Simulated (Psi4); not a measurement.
**InSiH4F (SMILES [F][InH][SiH3]): MP3/def2-SVP (core potential)**

Aim: the vertical singlet–triplet gap of InSiH4F at MP3/def2-SVP (core potential), from 2 runs. 

The calculation is run with Psi4 1.11.

5 further runs of the same task are left out: 3 that didn't finish, 2 set aside as unsound or not needed. Runs told in other sessions of the task aren't counted.

## (1) Starting point

InSiH4F has 7 atoms, charge 0, and is taken as a singlet. SMILES: `[F][InH][SiH3]`. Geometry: relaxed at PBE0-D4/def2-TZVP.

Bond lengths: F1–In2 1.968 Å, In2–Si3 2.558 Å, In2–H4 1.714 Å, Si3–H5 1.486 Å, Si3–H6 1.486 Å, Si3–H7 1.487 Å. Angles: F1–In2–Si3 109.2°, F1–In2–H4 109.4°, Si3–In2–H4 141.4°, In2–Si3–H5 109.2°, In2–Si3–H6 109.1°, In2–Si3–H7 111.4°, H5–Si3–H6 109.2°, H5–Si3–H7 109.0°, H6–Si3–H7 109.0°.

## (2) A single-point energy at MP3/def2-SVP (core potential)

fh4insi.inp reads:

```
memory 2200 MB

molecule {
  0 1
  F     -0.196000    -2.340000     1.298800
  In    -0.756000    -1.164900    -0.176800
  Si     0.528000     1.043100    -0.028600
  H     -1.937800    -1.965900    -1.125300
  H      1.986000     0.765900    -0.108800
  H      0.226000     1.696000     1.272200
  H      0.149800     1.965800    -1.131400
  units angstrom
  symmetry c1
  no_reorient
  no_com
}

set reference rhf
set puream true
set e_convergence 1e-09
set d_convergence 1e-08
set scf_type pk
set num_frozen_docc 10
set mp_type conv

energy("mp3/def2-SVP")
```

Command:

```bash
$ psi4 -n 1 fh4insi.inp fh4insi.out
```

fh4insi.out:

```text
Psi4 1.11 release

   => Loading Basis Set <=

    Name: DEF2-SVP
    Role: ORBITAL
    Keyword: BASIS

    !!!  WARNING: ECP capability is in beta. Please check occupations closely.  !!!

         ---------------------------------------------------------
                                   SCF
                              RHF Reference
                        1 Threads,   2098 MiB Core
         ---------------------------------------------------------

  ==> Geometry <==

    Molecular point group: c1
    Full point group: C1

    Geometry (in Angstrom), charge = 0, multiplicity = 1:

       Center              X                  Y                   Z               Mass
    ------------   -----------------  -----------------  -----------------  -----------------
         F           -0.196000000000    -2.340000000000     1.298800000000    18.998403162730
         IN          -0.756000000000    -1.164900000000    -0.176800000000   114.903878776000
         SI           0.528000000000     1.043100000000    -0.028600000000    27.976926534650
         H           -1.937800000000    -1.965900000000    -1.125300000000     1.007825032230
         H            1.986000000000     0.765900000000    -0.108800000000     1.007825032230
         H            0.226000000000     1.696000000000     1.272200000000     1.007825032230
         H            0.149800000000     1.965800000000    -1.131400000000     1.007825032230

  Running in c1 symmetry.

  Rotational constants: A =      0.28752  B =      0.04582  C =      0.04008 [cm^-1]
  Rotational constants: A =   8619.52411  B =   1373.67008  C =   1201.50875 [MHz]
  Nuclear repulsion =  168.681564706163954

  Charge       = 0
  Multiplicity = 1
  Electrons    = 48
  Nalpha       = 24
  Nbeta        = 24

  ==> Algorithm <==

  SCF Algorithm Type is PK.
  DIIS enabled.
  MOM disabled.
  Fractional occupation disabled.
  Guess Type is SAD.
  Energy threshold   = 1.00e-09
  Density threshold  = 1.00e-08
  Integral threshold = 1.00e-12

  ==> Primary Basis <==

  Basis Set: DEF2-SVP
    Blend: DEF2-SVP
    Number of shells: 36
    Number of basis functions: 78
    Number of Cartesian functions: 82
    Spherical Harmonics?: true
    Max angular momentum: 2

  Core potential: DEF2-SVP
    Number of shells: 4
    Number of ECP primitives: 18
    Number of ECP core electrons: 28
    Max angular momentum: 3

  ==> Integral Setup <==

  Using in-core PK algorithm.
   Calculation information:
      Number of atoms:                   7
      Number of AO shells:              36
      Number of primitives:             73
      Number of atomic orbitals:        82
      Number of basis functions:        78

      Integral cutoff                 1.00e-12
      Number of threads:                 1

  Performing in-core PK
  Using 9495642 doubles for integral storage.
  We computed 193119 shell quartets total.
  Whereas there are 222111 unique shell quartets.

  ==> DiskJK: Disk-Based J/K Matrices <==

    J tasked:                  Yes
    K tasked:                  Yes
    wK tasked:                  No
    Memory [MiB]:             1573
    Schwarz Cutoff:          1E-12

  Minimum eigenvalue in the overlap matrix is 8.6763292701E-03.
  Reciprocal condition number of the overlap matrix is 1.9527502530E-03.
    Using symmetric orthogonalization.

  ==> Pre-Iterations <==

  SCF Guess: Superposition of Atomic Densities via on-the-fly atomic UHF (no occupation information).

   -------------------------
    Irrep   Nso     Nmo
   -------------------------
     A         78      78
   -------------------------
    Total      78      78
   -------------------------

  ==> Iterations <==

                        Total Energy        Delta E     RMS |[F,P]|

   @RHF iter SAD:  -577.85503218982467   -5.77855e+02   0.00000e+00
   @RHF iter   1:  -579.65383472390761   -1.79880e+00   5.63426e-03 ADIIS/DIIS
   @RHF iter   2:  -579.71345684786502   -5.96221e-02   3.91715e-03 ADIIS/DIIS
   @RHF iter   3:  -579.74309780384385   -2.96410e-02   3.99898e-04 ADIIS/DIIS
   @RHF iter   4:  -579.74436482499391   -1.26702e-03   1.17686e-04 ADIIS/DIIS
   @RHF iter   5:  -579.74451892021773   -1.54095e-04   2.03666e-05 DIIS
   @RHF iter   6:  -579.74452287162126   -3.95140e-06   4.49411e-06 DIIS
   @RHF iter   7:  -579.74452305331977   -1.81699e-07   1.15699e-06 DIIS
   @RHF iter   8:  -579.74452306533544   -1.20157e-08   3.59324e-07 DIIS
   @RHF iter   9:  -579.74452306667115   -1.33571e-09   7.69752e-08 DIIS
   @RHF iter  10:  -579.74452306673754   -6.63931e-11   1.46809e-08 DIIS
   @RHF iter  11:  -579.74452306674084   -3.29692e-12   2.84892e-09 DIIS
  Energy and wave function converged.

  ==> Post-Iterations <==

    Orbital Energies [Eh]
    ---------------------

    Doubly Occupied:

       1A    -68.768049     2A    -26.176093     3A     -6.140972
       4A     -5.405240     5A     -4.251139     6A     -4.250792
       7A     -4.250749     8A     -3.666728     9A     -3.658241
      10A     -3.657334    11A     -1.427133    12A     -1.053204
      13A     -1.049801    14A     -1.046861    15A     -1.043205
      16A     -1.041147    17A     -0.729933    18A     -0.589518
      19A     -0.547761    20A     -0.541382    21A     -0.498297
      22A     -0.497716    23A     -0.476331    24A     -0.383077

    Virtual:

      25A      0.020981    26A      0.089602    27A      0.105890
      28A      0.164077    29A      0.170697    30A      0.184744
      31A      0.197947    32A      0.293189    33A      0.303171
      34A      0.311256    35A      0.369237    36A      0.419200
      37A      0.423236    38A      0.482167    39A      0.483556
      40A      0.522494    41A      0.528662    42A      0.544434
      43A      0.585701    44A      0.701172    45A      0.714345
      46A      0.723497    47A      0.745454    48A      0.765577
      49A      0.793204    50A      1.036071    51A      1.097240
      52A      1.149008    53A      1.153711    54A      1.618778
      55A      1.621551    56A      1.624345    57A      1.628354
      58A      1.744287    59A      1.762728    60A      1.792077
      61A      1.872830    62A      1.907360    63A      1.985999
      64A      1.986142    65A      2.052657    66A      2.151026
      67A      2.255353    68A      2.469055    69A      2.470530
      70A      3.560101    71A      3.562059    72A      3.571201
      73A      3.586895    74A      3.636156    75A     16.392270
      76A     16.960726    77A     17.211073    78A     61.662039

    Final Occupation by Irrep:
              A
    DOCC [    24 ]
    NA   [    24 ]
    NB   [    24 ]

  @RHF Final Energy:  -579.74452306674084

   => Energetics <=

    Nuclear Repulsion Energy =            168.6815647061639538
    One-Electron Energy =               -1214.5507707828853654
    Two-Electron Energy =                 466.1246830099805720
    Total Energy =                       -579.7445230667408396

Computation Completed

Properties will be evaluated at   0.000000,   0.000000,   0.000000 [a0]

Properties computed using the SCF density matrix

 Multipole Moments:

 ------------------------------------------------------------------------------------
     Multipole            Electronic (a.u.)      Nuclear  (a.u.)        Total (a.u.)
 ------------------------------------------------------------------------------------

 L = 1.  Multiply by 2.5417464519 to convert [e a0] to [Debye]
 Dipole X            :         18.2831101          -18.5646695           -0.2815594
 Dipole Y            :         54.6978059          -53.7772592            0.9205468
 Dipole Z            :        -13.2106186           12.2505276           -0.9600911
 Magnitude           :                                                    1.3595797

 ------------------------------------------------------------------------------------

	total time  =          3 seconds =       0.05 minutes
 MINTS: Wrapper to libmints.

   Calculation information:
      Number of threads:                 1
      Number of atoms:                   7
      Number of AO shells:              36
      Number of SO shells:              36
      Number of primitives:             73
      Number of atomic orbitals:        82
      Number of basis functions:        78

      Number of irreps:                  1
      Integral cutoff                 1.00e-12
      Number of functions per irrep: [  78 ]

 OEINTS: Overlap, kinetic, potential, dipole, and quadrupole integrals
         stored in file 35.

      Computing two-electron integrals...done
      Computed 3914049 non-zero two-electron integrals.
        Stored in file 33.

  Module OCC Options:
  ----------------------------------------------------------------------------
  ACTIVE                        => (empty)
  BASIS_RELATIVISTIC            => (empty)
  BENCH                         => (empty)
  CACHELEVEL                    => (empty)
  CCL_ENERGY                    => (empty)
  CC_MAXITER                    => (empty)
  CC_TYPE                       => (empty)
  CEPA_OS_SCALE                 => (empty)
  CEPA_SOS_SCALE                => (empty)
  CEPA_SS_SCALE                 => (empty)
  CEPA_TYPE                     => (empty)
  CI_TYPE                       => (empty)
  CUBEPROP_BASIS_FUNCTIONS      => (empty)
  CUBEPROP_FILEPATH             => (empty)
  CUBEPROP_ISOCONTOUR_THRESHOLD => (empty)
  CUBEPROP_ORBITALS             => (empty)
  CUBEPROP_TASKS                => (empty)
  CUBIC_BASIS_TOLERANCE         => (empty)
  CUBIC_BLOCK_MAX_POINTS        => (empty)
  CUBIC_GRID_OVERAGE            => (empty)
  CUBIC_GRID_SPACING            => (empty)
  CUTOFF                        => (empty)
  DDX                           => (empty)
  DEBUG                         => (empty)
  DERTYPE                       => (empty)
  DF_BASIS_CC                   => (empty)
  DIE_IF_NOT_CONVERGED          => (empty)
  DIIS_MAX_VECS                 => (empty)
  DIIS_MIN_VECS                 => (empty)
  DKH_ORDER                     => (empty)
  DOCC                          => (empty)
  DO_DIIS                       => (empty)
  DO_LEVEL_SHIFT                => (empty)
  DO_SCS                        => (empty)
  DO_SOS                        => (empty)
  E3_SCALE                      => (empty)
  EA_POLES                      => (empty)
  EKT_EA                        => (empty)
  EKT_IP                        => (empty)
  EP_EA_POLES                   => (empty)
  EP_IP_POLES                   => (empty)
  EP_MAXITER                    => (empty)
  EXTERNAL_POTENTIAL_SYMMETRY   => (empty)
  E_CONVERGENCE                 => 1e-09           !
  FREEZE_CORE                   => (empty)
  FREEZE_CORE_POLICY            => (empty)
  FROZEN_DOCC                   => (empty)
  FROZEN_UOCC                   => (empty)
  INTEGRAL_PACKAGE              => (empty)
  IP_POLES                      => (empty)
  LEVEL_SHIFT                   => (empty)
  LITERAL_CFOUR                 => (empty)
  LS_THC_BASIS_TOLERANCE        => (empty)
  LS_THC_DF                     => (empty)
  LS_THC_PRUNING_SCHEME         => (empty)
  LS_THC_RADIAL_POINTS          => (empty)
  LS_THC_SPHERICAL_POINTS       => (empty)
  LS_THC_S_EPSILON              => (empty)
  LS_THC_WEIGHTS_TOLERANCE      => (empty)
  MAT_NUM_COLUMN_PRINT          => (empty)
  MAX_MOGRAD_CONVERGENCE        => (empty)
  MAX_RADIAL_MOMENT             => (empty)
  MBIS_D_CONVERGENCE            => (empty)
  MBIS_MAXITER                  => (empty)
  MBIS_PRUNING_SCHEME           => (empty)
  MBIS_RADIAL_POINTS            => (empty)
  MBIS_SPHERICAL_POINTS         => (empty)
  MOGRAD_DAMPING                => (empty)
  MOLDEN_WITH_VIRTUAL           => (empty)
  MO_MAXITER                    => (empty)
  MO_READ                       => (empty)
  MO_STEP_MAX                   => (empty)
  MO_WRITE                      => (empty)
  MP2_OS_SCALE                  => (empty)
  MP2_SOS_SCALE                 => (empty)
  MP2_SOS_SCALE2                => (empty)
  MP2_SS_SCALE                  => (empty)
  MP2_TYPE                      => (empty)
  MP_TYPE                       => CONV            !
  NAT_ORBS                      => (empty)
  NUM_FROZEN_DOCC               => 10              !
  NUM_FROZEN_UOCC               => (empty)
  NUM_GPUS                      => (empty)
  OCC_ORBS_PRINT                => (empty)
  OEPROP                        => (empty)
  OPT_METHOD                    => (empty)
  ORBITAL_OPTIMIZER_PACKAGE     => (empty)
  ORB_OPT                       => FALSE           !
  ORB_RESP_SOLVER               => (empty)
  ORTH_TYPE                     => (empty)
  OS_SCALE                      => (empty)
  PARENT_SYMMETRY               => (empty)
  PCG_BETA_TYPE                 => (empty)
  PCG_CONVERGENCE               => (empty)
  PCG_MAXITER                   => (empty)
  PCM                           => (empty)
  PE                            => (empty)
  PRINT                         => (empty)
  PRINT_NOONS                   => (empty)
  PROPERTIES                    => (empty)
  PROPERTIES_ORIGIN             => (empty)
  PUREAM                        => TRUE            !
  QC_MODULE                     => (empty)
  RAS1                          => (empty)
  RAS2                          => (empty)
  RAS3                          => (empty)
  RAS4                          => (empty)
  RELATIVISTIC                  => (empty)
  RELAXED                       => (empty)
  REMP_A                        => (empty)
  RESTRICTED_DOCC               => (empty)
  RESTRICTED_UOCC               => (empty)
  RMS_MOGRAD_CONVERGENCE        => (empty)
  R_CONVERGENCE                 => (empty)
  SCF_TYPE                      => PK              !
  SCREENING                     => (empty)
  SCS_TYPE                      => (empty)
  SOCC                          => (empty)
  SOS_TYPE                      => (empty)
  SPIN_SCALE_TYPE               => NONE            !
  SS_SCALE                      => (empty)
  SYMMETRIZE                    => (empty)
  TPDM_ABCD_TYPE                => (empty)
  WFN                           => (empty)
  WFN_TYPE                      => OMP3            !
  WRITER_FILE_LABEL             => (empty)
  ZORA_BASIS_TOLERANCE          => (empty)
  ZORA_NR_DEBUG                 => (empty)
  ZORA_PRUNING_SCHEME           => (empty)
  ZORA_RADIAL_POINTS            => (empty)
  ZORA_SPHERICAL_POINTS         => (empty)

 ==============================================================================
 ==============================================================================
 ==============================================================================

                             MP3

 ==============================================================================
 ==============================================================================
 ==============================================================================

	MO spaces per irreps...

	IRREP   FC    OCC   VIR  FV
	==============================
	   A    10    14    54    0
	==============================

	Computing MP2 energy using SCF MOs (Canonical MP2)...
	==============================================================================
	Nuclear Repulsion Energy (a.u.)    :   168.68156470616395
	SCF Energy (a.u.)                  :  -579.74452306674084
	REF Energy (a.u.)                  :  -579.74452306674084
	Alpha-Alpha Contribution (a.u.)    :    -0.04324382089627
	Alpha-Beta Contribution (a.u.)     :    -0.29209222009871
	Beta-Beta Contribution (a.u.)      :    -0.04324382089627
	Scaled_SS Correlation Energy (a.u.):    -0.02882921393085
	Scaled_OS Correlation Energy (a.u.):    -0.35051066411845
	SCS-MP2 Total Energy (a.u.)        :  -580.12386294479006
	SOS-MP2 Total Energy (a.u.)        :  -580.12424295286917
	SCSN-MP2 Total Energy (a.u.)       :  -579.89674131629567
	SCS-MP2-VDW Total Energy (a.u.)    :  -580.16164492936355
	SOS-PI-MP2 Total Energy (a.u.)     :  -580.15345217487902
	MP2 Correlation Energy (a.u.)      :    -0.37857986189125
	MP2 Total Energy (a.u.)            :  -580.12310292863208
	==============================================================================

	Computing MP3 energy using SCF MOs (Canonical MP3)...
	==============================================================================
	Nuclear Repulsion Energy (a.u.)    :   168.68156470616395
	SCF Energy (a.u.)                  :  -579.74452306674084
	REF Energy (a.u.)                  :  -579.74452306674084
	Alpha-Alpha Contribution (a.u.)    :    -0.04073095074338
	Alpha-Beta Contribution (a.u.)     :    -0.32170655851260
	Beta-Beta Contribution (a.u.)      :    -0.04073095074338
	MP2.5 Correlation Energy (a.u.)    :    -0.39087416094532
	MP2.5 Total Energy (a.u.)          :  -580.13539722768610
	SCS-MP3 Total Energy (a.u.)        :  -580.13001009431707
	3rd Order Energy (a.u.)            :    -0.02458859810815
	MP3 Correlation Energy (a.u.)      :    -0.40316845999936
	MP3 Total Energy (a.u.)            :  -580.14769152674023
	==============================================================================

	total time  =          3 seconds =       0.05 minutes

    Psi4 run time: 0:00:07.22
```

It took 9.9 s on 1 thread of Intel Xeon Platinum 8259CL at 2.50GHz (Skylake/Cascade Lake), shared host; peak memory 0.41 GiB.

(Continued in part 2 of 2.)
